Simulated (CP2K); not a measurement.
# Si2P2H7Cl (SMILES P[SiH2]P[SiH2]Cl) at PM3

Aim: the vertical electron affinity of Si2P2H7Cl at PM3, from 2 runs. Input form: an ASE script.

Program for the calculation: CP2K 2026.2.

2 further runs of the same task are left out: 1 that didn't finish, 1 set aside as unsound or not needed.

### 1 The system as given

The species is Si2P2H7Cl (12 atoms), meant as a singlet with charge 0. As SMILES, `P[SiH2]P[SiH2]Cl`. Geometry: relaxed at GFN2-xTB. This is one conformer, not always the lowest.

Bond lengths: P1–Si2 2.240 Å, Si2–P3 2.246 Å, P3–Si4 2.235 Å, Si4–Cl5 2.014 Å, P1–H6 1.383 Å, P1–H7 1.383 Å, Si2–H8 1.474 Å, Si2–H9 1.466 Å, P3–H10 1.379 Å, Si4–H11 1.465 Å, Si4–H12 1.461 Å. Some angles: P1–Si2–P3 108.0°, Si2–P3–Si4 102.7°, P3–Si4–Cl5 107.7°, P1–Si2–H8 114.6°, P1–Si2–H9 107.6°, P3–Si2–H8 112.5°, P3–Si2–H9 106.1°, Si2–P1–H6 96.1°, Si2–P1–H7 94.5°, Si2–P3–H10 94.8°.

### 2 Energy and gradient at PM3

File molecule.xyz:

```xyz
12

P     -1.693420    -0.415540     1.899680
Si     0.024850    -1.260340     0.736970
P      1.543450     0.370270     0.458440
Si     0.776010     1.454200    -1.338650
Cl    -0.838860     2.515400    -0.770880
H     -2.168630     0.400570     0.889470
H     -2.561300    -1.441040     1.572550
H     -0.352180    -1.902340    -0.535240
H      0.668380    -2.278040     1.574050
H      2.424240    -0.413610    -0.256740
H      0.359990     0.593070    -2.448100
H      1.817460     2.377420    -1.781540
```

File job.py:

```python
import numpy as np
from ase.io import read
from ase.calculators.cp2k import CP2K

atoms = read("molecule.xyz")
atoms.set_cell([17.0, 16.8, 16.3])
atoms.center()
template = """
&FORCE_EVAL
   METHOD QUICKSTEP
   &DFT
      ! Quickstep
      &QS
         METHOD PM3
         EPS_DEFAULT 1.0E-10
         &SE
            &COULOMB
               CUTOFF [angstrom] 50
               RC_RANGE [angstrom] 0
            &END COULOMB
            &EXCHANGE
               CUTOFF [angstrom] 50
               RC_RANGE [angstrom] 0
            &END EXCHANGE
         &END SE
      &END QS
      &POISSON
         PERIODIC NONE
         POISSON_SOLVER ANALYTIC
      &END POISSON
      ! SCF settings
      &SCF
         SCF_GUESS ATOMIC
         EPS_SCF 1.0E-07
         MAX_SCF 150
         ADDED_MOS 2
         &DIAGONALIZATION
            ALGORITHM STANDARD
         &END DIAGONALIZATION
         &MIXING
            METHOD DIRECT_P_MIXING
            ALPHA 0.4
         &END MIXING
      &END SCF
      ! extra output
      &PRINT
         &MOMENTS
            PERIODIC F
            REFERENCE COM
            MAX_MOMENT 1
         &END MOMENTS
         &MO ON
            ENERGIES T
            OCCUPATION_NUMBERS T
            NDIGITS 6
            &EACH
               QS_SCF 0
            &END EACH
            ADD_LAST NUMERIC
         &END MO
         &HIRSHFELD OFF
         &END HIRSHFELD
      &END PRINT
   &END DFT
   &SUBSYS
   &END SUBSYS
&END FORCE_EVAL
"""
calc = CP2K(command="cp2k.psmp -s", label="mol", inp=template, basis_set=None, basis_set_file=None, potential_file=None, pseudo_potential=None, xc=None, cutoff=None, max_scf=None, charge=None, uks=False,
            force_eval_method=None, print_level="LOW", poisson_solver=None, stress_tensor=False)
atoms.calc = calc
print("E / eV:", round(atoms.get_potential_energy(), 6))
forces = atoms.get_forces()
print(np.array2string(forces, precision=5, suppress_small=True))
print("largest force / (eV/A): %.4f" % np.linalg.norm(forces, axis=1).max())
```

On the command line:

```sh
$ OMP_NUM_THREADS=1 python job.py
```

The program printed:

```text
E / eV: -812.455609
[[-0.77287 -0.27679 -0.57848]
 [ 0.15223  0.38854  0.26842]
 [ 0.40459 -0.60027 -0.43728]
 [ 0.25741 -0.15257  0.24902]
 [-0.76246  0.61913  0.04432]
 [ 0.09624 -0.00343  0.40463]
 [ 0.12403  0.21093  0.30517]
 [-0.04865 -0.06328 -0.19907]
 [ 0.13495 -0.24971  0.1314 ]
 [ 0.17136  0.16403  0.23126]
 [-0.02906 -0.25504 -0.25334]
 [ 0.27224  0.21847 -0.16604]]
largest force / (eV/A): 1.0043
```

mol.out:

```text
CP2K| version string:                                       CP2K version 2026.2
 CP2K| Input file name                                                   mol.inp

[... 19 lines left out ...]
 *** WARNING in qs_kind_types.F:2264 :: Information provided in the input ***
[... 5 lines left out ...]
 *** WARNING in qs_kind_types.F:2264 :: Information provided in the input ***
[... 78 lines left out ...]
  *** SCF run converged in    20 steps ***
[... 9 lines left out ...]
  Heat of formation [kcal/mol]:                               -28.26066988890617
[... 14 lines left out ...]
 SE_DIPOLE| Moment [a.u.]          -0.17724227       0.89567891       1.20970739
[... 1 line left out ...]
 SE_DIPOLE| Derivative [a.u.]       0.00000000       0.00000000       0.00000000
[... 27 lines left out ...]
 -------------------------------------------------------------------------------
```

Wall time 0.93 s (1 thread of Arm Neoverse V1, shared host).

### 3 The doublet anion at the same level

molecule.xyz is that of step 2.

File calc.py:

```python
import numpy as np
from ase.io import read
from ase.calculators.cp2k import CP2K

atoms = read("molecule.xyz")
atoms.set_cell([17.0, 16.8, 16.3])
atoms.center()
cp2k_input = """
&FORCE_EVAL
   METHOD QUICKSTEP
   &DFT
      CHARGE -1
      MULTIPLICITY 2
      UNRESTRICTED_KOHN_SHAM T
      &QS
         METHOD PM3
         EPS_DEFAULT 1.0E-10
         &SE
            &COULOMB
               CUTOFF [angstrom] 50
               RC_RANGE [angstrom] 0
            &END COULOMB
            &EXCHANGE
               CUTOFF [angstrom] 50
               RC_RANGE [angstrom] 0
            &END EXCHANGE
         &END SE
      &END QS
      ! isolated system
      &POISSON
         PERIODIC NONE
         POISSON_SOLVER ANALYTIC
      &END POISSON
      &SCF
         SCF_GUESS ATOMIC
         EPS_SCF 1.0E-07
         MAX_SCF 30
         &OT ON
            MINIMIZER DIIS
            PRECONDITIONER FULL_ALL
         &END OT
         &OUTER_SCF
            EPS_SCF 1.0E-07
            MAX_SCF 5
         &END OUTER_SCF
      &END SCF
      ! extra output
      &PRINT
         &MOMENTS
            PERIODIC F
            REFERENCE COM
            MAX_MOMENT 1
         &END MOMENTS
         &MO_CUBES
            NLUMO 1
            NHOMO -1
            WRITE_CUBE F
         &END MO_CUBES
         &HIRSHFELD OFF
         &END HIRSHFELD
      &END PRINT
   &END DFT
   &SUBSYS
   &END SUBSYS
&END FORCE_EVAL
"""
calc = CP2K(command="cp2k.psmp -s", label="run", inp=cp2k_input, basis_set=None, basis_set_file=None, potential_file=None, pseudo_potential=None, xc=None, cutoff=None, max_scf=None, charge=None, uks=False,
            force_eval_method=None, print_level="LOW", poisson_solver=None, stress_tensor=False)
atoms.calc = calc
e = atoms.get_potential_energy()
f = atoms.get_forces()
print(f"energy = {e:.6f} eV")
print("forces (eV/angstrom):")
for s, v in zip(atoms.get_chemical_symbols(), f):
    print(f"{s:2s} {v[0]:10.5f} {v[1]:10.5f} {v[2]:10.5f}")
```

On the command line:

```sh
$ OMP_NUM_THREADS=1 python calc.py
```

The program printed:

```text
energy = -814.316813 eV
forces (eV/angstrom):
P    -0.60645   -0.47658   -0.40721
Si    0.28228    1.20638    0.22645
P     0.49178   -0.36966   -0.21524
Si    0.49808   -0.71965    0.70876
Cl   -0.93624    0.85051   -0.03018
H     0.12103    0.05909    0.27334
H    -0.13544    0.09869    0.25653
H    -0.22173   -0.40917   -0.29949
H     0.13972   -0.51361    0.21653
H     0.22233    0.06006    0.06750
H    -0.09315   -0.18113   -0.45503
H     0.23779    0.39508   -0.34195
```

run.out:

```text
CP2K| version string:                                       CP2K version 2026.2
 CP2K| Input file name                                                   run.inp

[... 22 lines left out ...]
 *** WARNING in qs_kind_types.F:2264 :: Information provided in the input ***
[... 97 lines left out ...]
  Heat of formation [kcal/mol]:                               -66.58263864939693
[... 32 lines left out ...]
  Heat of formation [kcal/mol]:                               -71.18105658733690
[... 29 lines left out ...]
  Total energy [eV]:                                         -814.31681344075969
[... 7 lines left out ...]
 SE_DIPOLE| Dipole type                                             non-periodic
[... 4 lines left out ...]
 *** WARNING in qs_scf_post_se.F:140 :: Printing of MO cube files not ***
[... 28 lines left out ...]
 -------------------------------------------------------------------------------
```

Run time: 2 s. Hardware: 1 thread of Arm Neoverse V1, shared host.

### 4 Results

Level: PM3.

```
                                         quantity           value
                  singlet Si2P2H7Cl: total energy    -29.85720 Eh
                 singlet Si2P2H7Cl: dipole moment          3.85 D
                   singlet Si2P2H7Cl: HOMO energy        -8.64 eV
                   singlet Si2P2H7Cl: LUMO energy        -1.68 eV
                 singlet Si2P2H7Cl: HOMO–LUMO gap         6.96 eV
             singlet Si2P2H7Cl: heat of formation  -28.3 kcal/mol
                      doublet anion: total energy    -29.92559 Eh
                 doublet anion: heat of formation  -71.2 kcal/mol
vertical electron affinity (to the doublet anion)        1.861 eV
```

**Reading.** At fixed nuclei the extra electron is bound by 1.86 eV (43 kcal/mol). A minimal valence basis can't be trusted even for the sign of an electron affinity.
